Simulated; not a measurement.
# Si on a two-dimensional sheet of InSb of the honeycomb type: a line through an energy map, part 4 of 4

One line of a two-coordinate grid on Si on a two-dimensional sheet of InSb of the honeycomb type (2 atoms of substrate and one adsorbate in a 1 × 1 cell): position of Si3 along the first surface vector, from above In1 is varied, at position of Si3 along the second surface vector, from above In1 = 0.222.

DFT PBE+D3(BJ), scalar-relativistic, plane waves, PAW.

## Step 7: Point (8/9, 2/9) of the map's two axes

Input file input.yaml:

```yaml
crystal:
  lattice:
    - [4.6453220799, 0.0, 0.0]
    - [-2.32266104, 4.0229669299, 0.0]
    - [0.0, 0.0, 17.87455784]
  atoms:
    - { symbol: In, position: [0.3333333333, 0.6666666667, 0.2671147383] }
    - { symbol: Sb, position: [0.6666666667, 0.3333333333, 0.2237817593] }
    - { symbol: Si, position: [1.2222222222, 0.8888888889, 0.4069783379], spin: 2.0 }
basis:
  ecutwfc: 420
kpoints:
  mp_grid: { grid: [6, 6, 1] }
hamiltonian:
  xc: pbe
  pseudopotentials: { kind: paw, paw: { folder: soft_1 } }
  dispersion: d3bj
scf:
  occupations: { method: gaussian, width: 0.05 }
output:
  forces: true
  eigenvalues: true
  populations: true
magnetization:
  spin_polarized: true
efield:
  axis: 3
  dipole_correction: true
  ramp_width: 0.04
```

Started as:

```bash
$ dft run input.yaml --threads 1 --pin off --max-ram 3072MiB --backend cpu --events-out ev --progress --plain --runs-dir out
```

The program printed:

```text
Warning: RAYON_NUM_THREADS=1 ignored (pool sized by the plan → 1); use --threads N
Engine: dft, aarch64-unknown-linux-gnu
Pseudopotentials: kind: paw
Pseudopotential: In, paw, valence charge 13, recommended cutoff 420 eV (normal), <dir>
Pseudopotential: Sb, paw, valence charge 15, recommended cutoff 420 eV (normal), <dir>
Pseudopotential: Si, paw, valence charge 4, recommended cutoff 420 eV (normal), <dir>
Functional definition: PBE
  parameter kappa = 0.804
  parameter beta = 0.06672455060314922
  exchange = pbe_x(kappa = kappa, mu = beta*pi^2/3)
  correlation = pbe_c(beta = beta)
Crystal: 3 atoms, lattice volume = 334.039 Å³
Basis set: ecut = 420 eV, 6533 PW (Γ), exchange–correlation on 64×64×240 points (8 copies of the dense FFT grid, shifted against one another)
Bands: 21, of which v1, the nominal top of the filled ones, is band 16 counted from 1 (15 counted from 0)
Symmetry: 1 space group operations
k-points: 20 of 36 (time reversal used)
Non-local potential: In, projectors of the file, l = 0: 2, l = 1: 2, l = 2: 2, l = 3: 1
Non-local potential: Sb, projectors of the file, l = 0: 2, l = 1: 2, l = 2: 2, l = 3: 1
Non-local potential: Si, projectors of the file, l = 0: 2, l = 1: 2, l = 2: 1
PAW form: soft (Blöchl's): semilocal exchange-correlation on the pseudo side does not see the compensation charge
PAW one-centre angular grid: In, 590 points (default); XC on 64 Gauss nodes
PAW one-centre angular grid: Sb, 590 points (default); XC on 64 Gauss nodes
PAW one-centre angular grid: Si, 110 points (default); XC on 64 Gauss nodes
Initial density: superposition of atomic densities (neutral atoms: chi_scale 0, normalization atom)
Starting moments: Σ|m| = 2 μB on 1 of 3 sites
Initial wavefunctions: pseudopotential atomic-orbital guess
Functional: x = pbe(κ = 0.804, μ = 0.2195149727645171), c = pbe(β = 0.06672455060314922)
SCF iter   1: F=—  HF=-12715.149785 eV  |F-HF|=—  |Δ(HF+E_count)|=         —  Δρ=8.96e-3 (↑8.96e-3 ↓6.93e-3)  dr2=1.03e0  dr2_m=1.05e-1  M=1.132 μB ∫|m|=1.226 μB  β_m=0.30  ethr=3.10e-3  p=-0.000 e·Å  D=-4.40e-7 V/Å  ΔV_dip=0.00 eV  dr2_dipole=1.43e-1  V_vac-E_F(+/−)=4.97/4.97 eV  ⟨swp⟩=8.0  Hψ=5126  notcnv=0
efield: sawtooth ramp at fractional position 0.7954 (placed from the atoms, in the widest stretch of the axis that holds none; the zero of the levels goes with the place), width 0.0400; the density the first Hamiltonian is built on has a dipole p = -0.000 e·Å; the dipole correction subtracts the counter field D = -4.40e-7 V/Å, which shifts the + side's vacuum level by +0.00 eV against the − side's; the planar-averaged density in the ramp window peaks in size at 6.1e-7 e/Å³
preconditioner: auto → LDOS  [metal: Δε(μ)=0.044 eV  Ē_g=11.144 eV  σ=0.050 eV  W_gap=0.47  n_scr=40 (ndim 8)  ℏωp=9.5 eV  f_vac=0.592  D(μ)=3.17/eV (n_scr^D=6)]
spin=Collinear: LDOS preconditioning applied to the charge; magnetization (m = ρ↑ − ρ↓) channel mixes plain (no charge-response kernel on spin).
SCF iter   2: F=—  HF=-12715.158995 eV  |F-HF|=—  |Δ(HF+E_count)|=   9.21e-3  Δρ=6.99e-3 (↑6.99e-3 ↓5.34e-3)  dr2=6.54e-1  dr2_m=6.92e-2  M=0.971 μB ∫|m|=1.109 μB  β_m=0.30  ethr=3.10e-3  p=-0.000 e·Å  D=-1.35e-4 V/Å  ΔV_dip=0.00 eV  dr2_dipole=1.07e-1  V_vac-E_F(+/−)=4.86/4.86 eV  ⟨swp⟩=1.1  Hψ=1162  notcnv=0  defer=1  κ⁻¹=1.0e0(r=1)
SCF iter   3: F=—  HF=-12715.156272 eV  |F-HF|=—  |Δ(HF+E_count)|=   2.72e-3  Δρ=4.00e-3 (↑4.00e-3 ↓3.44e-3)  dr2=5.51e-2  dr2_m=3.45e-2  M=0.946 μB ∫|m|=1.111 μB  β_m=0.30  ethr=2.04e-3  p=0.000 e·Å  D=2.16e-4 V/Å  ΔV_dip=-0.00 eV  dr2_dipole=2.64e-3  V_vac-E_F(+/−)=4.53/4.53 eV  ⟨swp⟩=3.5  Hψ=1473  notcnv=0  defer=16  κ⁻¹=1.9e-2(r=2)
SCF iter   4: F=—  HF=-12715.185130 eV  |F-HF|=—  |Δ(HF+E_count)|=   2.89e-2  Δρ=3.26e-3 (↑3.26e-3 ↓2.67e-3)  dr2=4.21e-2  dr2_m=2.49e-2  M=0.841 μB ∫|m|=1.007 μB  β_m=0.30  ethr=1.72e-4  p=-0.001 e·Å  D=-4.41e-4 V/Å  ΔV_dip=0.01 eV  dr2_dipole=6.98e-3  V_vac-E_F(+/−)=4.51/4.50 eV  ⟨swp⟩=2.6  Hψ=1709  notcnv=0  defer=27  κ⁻¹=7.2e-3(r=3)
SCF iter   5: F=—  HF=-12715.207484 eV  |F-HF|=—  |Δ(HF+E_count)|=   2.24e-2  Δρ=2.44e-3 (↑2.44e-3 ↓2.08e-3)  dr2=1.00e-2  dr2_m=1.48e-2  M=0.818 μB ∫|m|=0.972 μB  β_m=0.30  ethr=1.32e-4  p=-0.001 e·Å  D=-6.73e-4 V/Å  ΔV_dip=0.01 eV  dr2_dipole=1.14e-3  V_vac-E_F(+/−)=4.42/4.40 eV  ⟨swp⟩=1.9  Hψ=941  notcnv=0  defer=27  κ⁻¹=5.7e-4(r=4)
SCF iter   6: F=—  HF=-12715.222444 eV  |F-HF|=—  |Δ(HF+E_count)|=   1.50e-2  Δρ=1.87e-3 (↑1.87e-3 ↓1.68e-3)  dr2=1.52e-3  dr2_m=9.53e-3  M=0.779 μB ∫|m|=0.927 μB  β_m=0.30  ethr=3.13e-5  p=-0.002 e·Å  D=-9.64e-4 V/Å  ΔV_dip=0.02 eV  dr2_dipole=2.24e-4  V_vac-E_F(+/−)=4.36/4.34 eV  ⟨swp⟩=2.1  Hψ=1195  notcnv=0  defer=27  κ⁻¹=4.2e-5(r=5)
SCF iter   7: F=—  HF=-12715.233099 eV  |F-HF|=—  |Δ(HF+E_count)|=   1.07e-2  Δρ=1.62e-3 (↑1.62e-3 ↓1.49e-3)  dr2=8.59e-4  dr2_m=7.30e-3  M=0.717 μB ∫|m|=0.867 μB  β_m=0.30  ethr=4.75e-6  p=-0.002 e·Å  D=-1.07e-3 V/Å  ΔV_dip=0.02 eV  dr2_dipole=9.52e-5  V_vac-E_F(+/−)=4.34/4.32 eV  ⟨swp⟩=2.0  Hψ=1031  notcnv=0  defer=27  κ⁻¹=3.5e-5(r=6)
SCF iter   8: F=—  HF=-12715.241733 eV  |F-HF|=—  |Δ(HF+E_count)|=   8.63e-3  Δρ=1.48e-3 (↑1.48e-3 ↓1.36e-3)  dr2=1.05e-3  dr2_m=6.09e-3  M=0.648 μB ∫|m|=0.804 μB  β_m=1.07  ethr=2.68e-6  p=-0.002 e·Å  D=-1.11e-3 V/Å  ΔV_dip=0.02 eV  dr2_dipole=1.14e-4  V_vac-E_F(+/−)=4.34/4.32 eV  ⟨swp⟩=2.0  Hψ=1068  notcnv=0  defer=27
Mixer restart at iter 8: flushing history
spin-set hold released at iteration 8 (site moments contracting): the magnetisation degrees of freedom join the quasi-Newton model from the next iteration; the mixer history was flushed
SCF iter   9: F=—  HF=-12715.265975 eV  |F-HF|=—  |Δ(HF+E_count)|=   2.42e-2  Δρ=1.03e-3 (↑1.03e-3 ↓8.48e-4)  dr2=5.26e-3  dr2_m=2.32e-3  M=0.468 μB ∫|m|=0.616 μB  β_m=0.58  ethr=2.68e-6  p=-0.002 e·Å  D=-1.15e-3 V/Å  ΔV_dip=0.02 eV  dr2_dipole=6.89e-4  V_vac-E_F(+/−)=4.33/4.30 eV  ⟨swp⟩=3.0  Hψ=1387  notcnv=0  defer=26
density mixer auto → msr1: a metal under ldos (density of states about μ 0.93 of a free-electron gas's, 40 screened modes)
SCF iter  10: F=—  HF=-12715.267210 eV  |F-HF|=—  |Δ(HF+E_count)|=   1.24e-3  Δρ=8.65e-4 (↑8.65e-4 ↓6.92e-4)  dr2=2.53e-3  dr2_m=1.71e-3  M=0.461 μB ∫|m|=0.598 μB  β_m=0.79  ethr=2.68e-6  p=-0.002 e·Å  D=-1.29e-3 V/Å  ΔV_dip=0.02 eV  dr2_dipole=3.53e-4  V_vac-E_F(+/−)=4.33/4.30 eV  ⟨swp⟩=2.0  Hψ=1123  notcnv=0  defer=26
SCF iter  11: F=—  HF=-12715.274953 eV  |F-HF|=—  |Δ(HF+E_count)|=   7.74e-3  Δρ=2.21e-4 (↑2.21e-4 ↓1.76e-4)  dr2=6.36e-4  dr2_m=6.38e-5  M=0.360 μB ∫|m|=0.466 μB  β_m=0.83  ethr=2.68e-6  p=-0.004 e·Å  D=-2.02e-3 V/Å  ΔV_dip=0.04 eV  dr2_dipole=1.12e-4  V_vac-E_F(+/−)=4.32/4.28 eV  ⟨swp⟩=3.1  Hψ=1566  notcnv=0  defer=26
SCF iter  12: F=—  HF=-12715.275135 eV  |F-HF|=—  |Δ(HF+E_count)|=   1.82e-4  Δρ=1.23e-4 (↑1.23e-4 ↓1.06e-4)  dr2=4.61e-5  dr2_m=3.28e-5  M=0.362 μB ∫|m|=0.455 μB  β_m=0.84  ethr=1.99e-6  p=-0.003 e·Å  D=-1.65e-3 V/Å  ΔV_dip=0.03 eV  dr2_dipole=3.10e-7  V_vac-E_F(+/−)=4.32/4.29 eV  ⟨swp⟩=3.1  Hψ=1381  notcnv=0  defer=23
SCF iter  13: F=—  HF=-12715.275374 eV  |F-HF|=—  |Δ(HF+E_count)|=   2.39e-4  Δρ=5.60e-5 (↑5.60e-5 ↓4.67e-5)  dr2=6.90e-6  dr2_m=7.10e-6  M=0.355 μB ∫|m|=0.436 μB  β_m=0.92  ethr=1.44e-7  p=-0.003 e·Å  D=-1.74e-3 V/Å  ΔV_dip=0.03 eV  dr2_dipole=7.50e-7  V_vac-E_F(+/−)=4.32/4.29 eV  ⟨swp⟩=2.6  Hψ=1522  notcnv=0  defer=24
SCF iter  14: F=—  HF=-12715.275422 eV  |F-HF|=—  |Δ(HF+E_count)|=   4.82e-5  Δρ=3.08e-5 (↑3.08e-5 ↓2.76e-5)  dr2=1.75e-6  dr2_m=2.33e-6  M=0.356 μB ∫|m|=0.429 μB  β_m=0.96  ethr=2.16e-8  p=-0.003 e·Å  D=-1.73e-3 V/Å  ΔV_dip=0.03 eV  dr2_dipole=7.66e-8  V_vac-E_F(+/−)=4.32/4.28 eV  ⟨swp⟩=3.0  Hψ=1632  notcnv=0  defer=24
SCF iter  15: F=—  HF=-12715.275441 eV  |F-HF|=—  |Δ(HF+E_count)|=   1.90e-5  Δρ=1.46e-5 (↑1.46e-5 ↓1.24e-5)  dr2=9.79e-7  dr2_m=4.80e-7  M=0.356 μB ∫|m|=0.423 μB  β_m=0.98  ethr=5.46e-9  p=-0.003 e·Å  D=-1.76e-3 V/Å  ΔV_dip=0.03 eV  dr2_dipole=1.96e-7  V_vac-E_F(+/−)=4.31/4.28 eV  ⟨swp⟩=3.0  Hψ=1708  notcnv=0  defer=24
SCF iter  16: F=—  HF=-12715.275445 eV  |F-HF|=—  |Δ(HF+E_count)|=   3.60e-6  Δρ=8.11e-6 (↑6.66e-6 ↓8.11e-6)  dr2=5.73e-7  dr2_m=1.17e-7  M=0.356 μB ∫|m|=0.421 μB  β_m=0.94  ethr=3.06e-9  p=-0.003 e·Å  D=-1.73e-3 V/Å  ΔV_dip=0.03 eV  dr2_dipole=7.22e-8  V_vac-E_F(+/−)=4.31/4.28 eV  ⟨swp⟩=3.0  Hψ=1536  notcnv=0  defer=24
SCF iter  17: F=—  HF=-12715.275446 eV  |F-HF|=—  |Δ(HF+E_count)|=   9.45e-7  Δρ=3.35e-6 (↑3.07e-6 ↓3.35e-6)  dr2=3.68e-8  dr2_m=2.65e-8  M=0.356 μB ∫|m|=0.419 μB  β_m=0.97  ethr=3.13e-10  p=-0.003 e·Å  D=-1.73e-3 V/Å  ΔV_dip=0.03 eV  dr2_dipole=3.64e-9  V_vac-E_F(+/−)=4.31/4.28 eV  ⟨swp⟩=9.4  Hψ=5042  notcnv=0
SCF iter  18: F=—  HF=-12715.275446 eV  |F-HF|=—  |Δ(HF+E_count)|=   2.12e-7  Δρ=1.87e-6 (↑1.87e-6 ↓1.62e-6)  dr2=1.27e-8  dr2_m=7.88e-9  M=0.356 μB ∫|m|=0.419 μB  β_m=0.98  ethr=1.15e-10  p=-0.003 e·Å  D=-1.73e-3 V/Å  ΔV_dip=0.03 eV  dr2_dipole=1.92e-9  V_vac-E_F(+/−)=4.31/4.28 eV  ⟨swp⟩=6.1  Hψ=3600  notcnv=0
SCF iter  19: F=—  HF=-12715.275446 eV  |F-HF|=—  |Δ(HF+E_count)|=   7.05e-8  Δρ=8.40e-7 (↑8.18e-7 ↓8.40e-7)  dr2=2.24e-9  dr2_m=1.79e-9  M=0.356 μB ∫|m|=0.419 μB  β_m=0.99  ethr=3.96e-11  p=-0.003 e·Å  D=-1.72e-3 V/Å  ΔV_dip=0.03 eV  dr2_dipole=3.30e-11  V_vac-E_F(+/−)=4.31/4.28 eV  ⟨swp⟩=6.0  Hψ=3209  notcnv=0
SCF iter  20: F=—  HF=-12715.275446 eV  |F-HF|=—  |Δ(HF+E_count)|=   1.37e-8  Δρ=4.40e-7 (↑4.14e-7 ↓4.40e-7)  dr2=8.08e-10  dr2_m=4.55e-10  M=0.356 μB ∫|m|=0.419 μB  β_m=1.00  ethr=7.00e-12  p=-0.003 e·Å  D=-1.72e-3 V/Å  ΔV_dip=0.03 eV  dr2_dipole=5.67e-11  V_vac-E_F(+/−)=4.31/4.28 eV  ⟨swp⟩=4.4  Hψ=2773  notcnv=0
SCF iter  21: F=—  HF=-12715.275446 eV  |F-HF|=—  |Δ(HF+E_count)|=   3.82e-9  Δρ=2.20e-7 (↑2.20e-7 ↓2.10e-7)  dr2=3.09e-10  dr2_m=9.05e-11  M=0.356 μB ∫|m|=0.418 μB  β_m=0.90  ethr=2.52e-12  p=-0.003 e·Å  D=-1.72e-3 V/Å  ΔV_dip=0.03 eV  dr2_dipole=1.22e-11  V_vac-E_F(+/−)=4.31/4.28 eV  ⟨swp⟩=4.3  Hψ=2571  notcnv=0
SCF iter  22: F=-12715.275446 eV  HF=-12715.275446 eV  |F-HF|=2.36e-11  |Δ(HF+E_count)|=  8.62e-10  Δρ=8.98e-8 (↑8.98e-8 ↓6.34e-8)  dr2=3.88e-11  dr2_m=1.53e-11  M=0.356 μB ∫|m|=0.418 μB  ethr=1.00e-12  p=-0.003 e·Å  D=-1.72e-3 V/Å  ΔV_dip=0.03 eV  dr2_dipole=9.56e-12  V_vac-E_F(+/−)=4.31/4.28 eV  ⟨swp⟩=3.3  Hψ=2137  notcnv=0
SCF 1 converged in 22 iterations: F = -12715.275446 eV  dr2 = 3.88e-11
SCF converged after 22 iterations
Magnetization: 0.3564 μB (16.1782 up, 15.8218 down)
Absolute magnetization: 0.4202 μB (∫|ρ↑−ρ↓|, with the PAW one-centre terms)
Spin contamination: 0.0391 ħ² per cell (⟨S²⟩ above its minimum at these occupations)
Per-site moments (μB) at R_I (Å): [(-0.002743192794540785, 1.1515287219861563), (-0.0031945644303855453, 1.1515287219861563), (0.16704066905632303, 1.1750714932746655)]
Free energy (F): -12715.275446 eV
Harris-Foulkes:  -12715.275446 eV  (|F-HF|=2.36e-11)
Internal energy: -12715.272085 eV  (E = F + TS)
E sigma→0 (E₀):  -12715.273765 eV
Entropy (-TS):   -0.003361 eV (-1.120 meV/atom)
Fermi energy:    -1.187184 eV
Dipole field:    D = -0.001726 V/Å  (p = -0.003187 e·Å, saw-weighted, corrected)
Work function:   Φ+ = 4.3140 eV   Φ− = 4.2831 eV
Levels:          The Fermi level and band energies are counted from a zero that moves with the ramp; work functions are not
--- Per-component energies (eV) ---
  E_band       = -520.904087
  E_kinetic    = 413.439402
  E_local      = -12409.153580  (includes V_loc(G=0)·N_el)
  E_nonlocal   = 739.484230
  E_hartree    = 5795.834296
  E_xc         = -292.794913
  E_vxc        = -220.302626  (∫ρ·V_xc dr)
  E_paw        = -9263.895976  (= ΣΔE_a)
  E_vpaw       = -635.990465  (= ΣTr[D̂ρ^β])
  E_aug_tail   = 0.000323  (compensation charges beyond the density's cutoff)
  E_efield     = 0.000003  (sawtooth field / dipole correction)
  E_vefield    = -0.050449  (∫n·V_field dr)
  E_ewald      = 2302.371765
  E_disp       = -0.557634  (pairwise vdW)
  E_smearing   = -0.003361  (= −TS)
  E_closure    = -0.000000  (closes the sum)
  Σ components = -12715.275446   (vs F -12715.275446, Δ=0.00e0)
--- Forces (eV/Å), atoms counted from 1 ---
  atom   1  In    -0.11395052     0.02069088     1.10967894
  atom   2  Sb    -0.20779555    -0.00598917    -0.02351411
  atom   3  Si     0.32174725    -0.01469769    -1.08615589
  max |Σ_I F_I| component: 8.94e-6 eV/Å
--- Band table (eV; the first three rows and the last of 40) ---
  k-point 0 ↑: bands = ["-30.0033", "-29.9911", "-29.9840", "-29.9564", "-29.9469", "-15.7344", "-15.7303", "-15.6903", "-15.6391", "-15.6202", "-11.2789", "-8.3674", "-4.1151", "-1.9759", "-1.9258", "-1.2065", "-0.8311", "-0.3037", "-0.1060", "1.8810", "2.2645"]
  k-point 1 ↑: bands = ["-30.0033", "-29.9910", "-29.9840", "-29.9561", "-29.9469", "-15.7506", "-15.7216", "-15.6769", "-15.6404", "-15.6218", "-11.0749", "-8.3012", "-4.5257", "-3.0725", "-2.3306", "-1.0420", "-0.7525", "-0.4529", "0.3336", "2.3344", "2.5099"]
  k-point 2 ↑: bands = ["-30.0034", "-29.9910", "-29.9839", "-29.9555", "-29.9471", "-15.7730", "-15.7060", "-15.6616", "-15.6407", "-15.6241", "-10.5393", "-8.2396", "-5.8169", "-3.1482", "-2.8862", "-1.7082", "-0.9729", "-0.7504", "0.4635", "2.3313", "3.3528"]
  k-point 19 ↓: bands = ["-30.0047", "-29.9928", "-29.9852", "-29.9557", "-29.9451", "-15.7811", "-15.7059", "-15.6542", "-15.6430", "-15.6211", "-10.2256", "-7.7507", "-6.6561", "-3.1134", "-2.8549", "-2.1440", "-0.8220", "-0.2760", "0.8229", "1.3255", "3.8127"]
--- Löwdin populations: 3 sites ---
  site symbol       q [e]    m [muB]
     0     In     13.0698    -0.0083
     1     Sb     14.8946    -0.0126
     2     Si      3.9514     0.3755
  spilling = 0.002632 (of n_electrons = 32.000000)
```

Wall time 61 s (1 thread of Arm Neoverse V1, shared host); peak memory 0.58 GiB.

Read from this run: work function 4.31 eV (top face), 4.28 eV (bottom face).

## Step 8: Results

What follows sums up all 4 parts.

| position of Si3 along the first surface vector, from above In1 | step | energy (eV) | slope (eV per unit fraction) | magnetic moment (μB per cell) | work function of the top face (eV) | dipole moment (e·Å) |
| --- | --- | --- | --- | --- | --- | --- |
| 0.000 | 3 | 0.029 | −0.59 | 0.30 | 4.419 | −0.011 |
| 0.111 | 4 | 0.000 | 0.00 | 0.35 | 4.504 | −0.016 |
| 0.222 | – | 0.029 | 0.59 | 0.30 | 4.419 | −0.011 |
| 0.333 | – | 0.147 | 1.49 | 0.36 | 4.314 | −0.003 |
| 0.444 | 5 | 0.323 | 1.32 | 0.50 | 4.314 | −0.003 |
| 0.556 | – | 0.408 | 0.37 | 0.68 | 4.357 | −0.006 |
| 0.667 | 6 | 0.408 | −0.37 | 0.68 | 4.357 | −0.006 |
| 0.778 | – | 0.323 | −1.32 | 0.50 | 4.314 | −0.003 |
| 0.889 | 7 | 0.147 | −1.49 | 0.36 | 4.314 | −0.003 |

Energies count from the lowest point of the line. Rows without a step come from runs not printed here or follow by symmetry. Slopes come from the forces (and the stress, where the cell changes), not from differences of energies.

In words: The lowest point computed on the line is at 0.111. Energies and slopes round the minimum, fitted together, put the minimum at 0.1111, with a curvature of about 4.2 eV per (unit fraction)². The highest point computed, at 0.556, lies 0.408 eV above the lowest. This is one cut through a surface in two coordinates; the map's lowest point lies off it. The host is rigid and the atom is kept to this plane, so wells and barriers of the map are not those of diffusion. Spin-orbit coupling is left out for Sb.
